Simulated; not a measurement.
# Si₂H₈O₂ (built from SMILES O[SiH3].O[SiH3]): search for a transition state

Wanted: the transition state of a four-centre ligand exchange (form Si1–O7, H2–H6 and break Si1–H2, H6–O7). The guess is relaxed with those distances held, a saddle search follows, and vibrations and two downhill relaxations check it.

The runs use an electronic-structure code, Gaussian basis; PBE0-D4, def2-SVP first, then def2-TZVP.

152 further runs of the same task are left out: 152 set aside as unsound or not needed. Runs told in other sessions of the task aren't counted.

### 1 Starting geometry

The guess: 12 atoms, charge 0, spin multiplicity 1.

Atoms are counted from 1 here; the program's logs count them from 0.

Bond lengths: Si1–H3 1.452 Å, Si1–H4 1.442 Å, Si1–O5 1.637 Å, Si1–O7 1.824 Å, O5–H9 0.954 Å, H6–O7 1.100 Å, O7–Si8 1.638 Å, Si8–H10 1.459 Å, Si8–H11 1.463 Å, Si8–H12 1.457 Å. Angles: H3–Si1–H4 136.6°, H3–Si1–O5 104.2°, H3–Si1–O7 105.4°, H4–Si1–O5 92.8°, H4–Si1–O7 110.9°, O5–Si1–O7 99.1°, Si1–O5–H9 125.4°, Si1–O7–H6 84.8°, Si1–O7–Si8 139.7°, H6–O7–Si8 135.4°, O7–Si8–H10 103.3°, O7–Si8–H11 107.4°, O7–Si8–H12 108.6°, H10–Si8–H11 112.7°, H10–Si8–H12 113.2°, H11–Si8–H12 111.1°.

Coordinates:

```
Si   -0.4409   -0.3325    1.3202
H     1.3471    0.2522    1.9654
H     0.0164   -1.6793    1.6114
H    -0.9576    0.7848    2.0713
O    -1.8520   -0.5510    0.5193
H     1.3532    0.4264    0.7046
O     0.5933    0.2398   -0.0687
Si    0.4950    0.4743   -1.6870
H    -2.0110   -1.2134   -0.1484
H     1.6488    1.3190   -1.9745
H     0.5842   -0.8390   -2.3256
H    -0.7766    1.1187   -1.9879
```

Distances that are to change: Si1–O7 1.82 Å, H2–H6 1.27 Å, Si1–H2 1.99 Å, H6–O7 1.10 Å.

### 2 Relaxing the guess with the reacting distances held

Input file hold/in.yaml:

```yaml
crystal:
  periodic: [false, false, false]
  atoms:
    - {symbol: Si, position_ang: [-0.440900, -0.332500, 1.320200]}
    - {symbol: H, position_ang: [1.347100, 0.252200, 1.965400]}
    - {symbol: H, position_ang: [0.016400, -1.679300, 1.611400]}
    - {symbol: H, position_ang: [-0.957600, 0.784800, 2.071300]}
    - {symbol: O, position_ang: [-1.852000, -0.551000, 0.519300]}
    - {symbol: H, position_ang: [1.353200, 0.426400, 0.704600]}
    - {symbol: O, position_ang: [0.593300, 0.239800, -0.068700]}
    - {symbol: Si, position_ang: [0.495000, 0.474300, -1.687000]}
    - {symbol: H, position_ang: [-2.011000, -1.213400, -0.148400]}
    - {symbol: H, position_ang: [1.648800, 1.319000, -1.974500]}
    - {symbol: H, position_ang: [0.584200, -0.839000, -2.325600]}
    - {symbol: H, position_ang: [-0.776600, 1.118700, -1.987900]}
basis:
  gaussian: {orbitals: def2-SVP}
hamiltonian: {xc: pbe0, dispersion: d4}
relax: {f_tol: 0.04, max_steps: 150, escape_saddle: false, constraints: [{distance: [0, 6]}, {distance: [1, 5]}, {distance: [0, 1]}, {distance: [5, 6]}]}
```

Command:

```console
> dft run in.yaml --threads 4 --pin off --events-out ev --progress --plain --max-ram 9574MiB
```

Further steps of the session: A starting Hessian; Saddle search in the small basis; Saddle search in triple zeta; Vibrations at the point found; Relaxing after a step of 0.30 Å one way along the mode; Relaxing after a step of 0.30 Å the other way along the mode.

What does the calculation give? Wanted: imaginary mode; barrier from the start side; barrier from the end side; energy of the step; pairs that change; zero-point energy at the saddle.

**Answer**, as computed:

| quantity | value |
| --- | --- |
| imaginary mode | 1189i cm⁻¹ |
| barrier from the start side | 124.8 kJ/mol |
| barrier from the end side | 223.8 kJ/mol |
| energy of the step | -99.0 kJ/mol |
| pairs that change | Si1–O7 formed, H2–H6 formed, Si1–H2 broken, H6–O7 broken |
| zero-point energy at the saddle | 2.059 eV |

In words: One imaginary mode, 1189i cm⁻¹, makes this a first-order saddle. It joins the planned start and end. At PBE0-D4/def2-TZVP the electronic barrier is 124.8 kJ/mol, about 50 kT at 298 K, and the step runs 99.0 kJ/mol downhill. The barrier is thin enough for tunnelling; the leading (Wigner) term alone is a factor of 2.4 at 298 K. A step off the saddle overshot and began above it in energy, so the link to its end is likely but not proven. The ends are the nearest minima, not always the lowest complexes.

Time and hardware: 160 of the runs behind this (inputs of 2 to 12 atoms) took 0.1 s to 4 min of wall time each (median 2.2 s), on 4 threads of Arm Neoverse V1. For example: PBE0-D4/def2-SVP (5 runs, 12 atoms), 0.85 to 65 s each; PBE0-D4/def2-TZVP relaxation (4 runs, 2 to 10 atoms), 0.15 to 17 s each; PBE0-D4/def2-TZVP vibrational analysis (7 runs, 2 to 12 atoms), 0.2 s to 2.3 min each; PBE0-D4/def2-TZVP (2 runs, 12 atoms), 51 s to 4 min each. The times give a sense of scale, and aren't a controlled comparison. The hosts were shared with other jobs. The program was a development build.
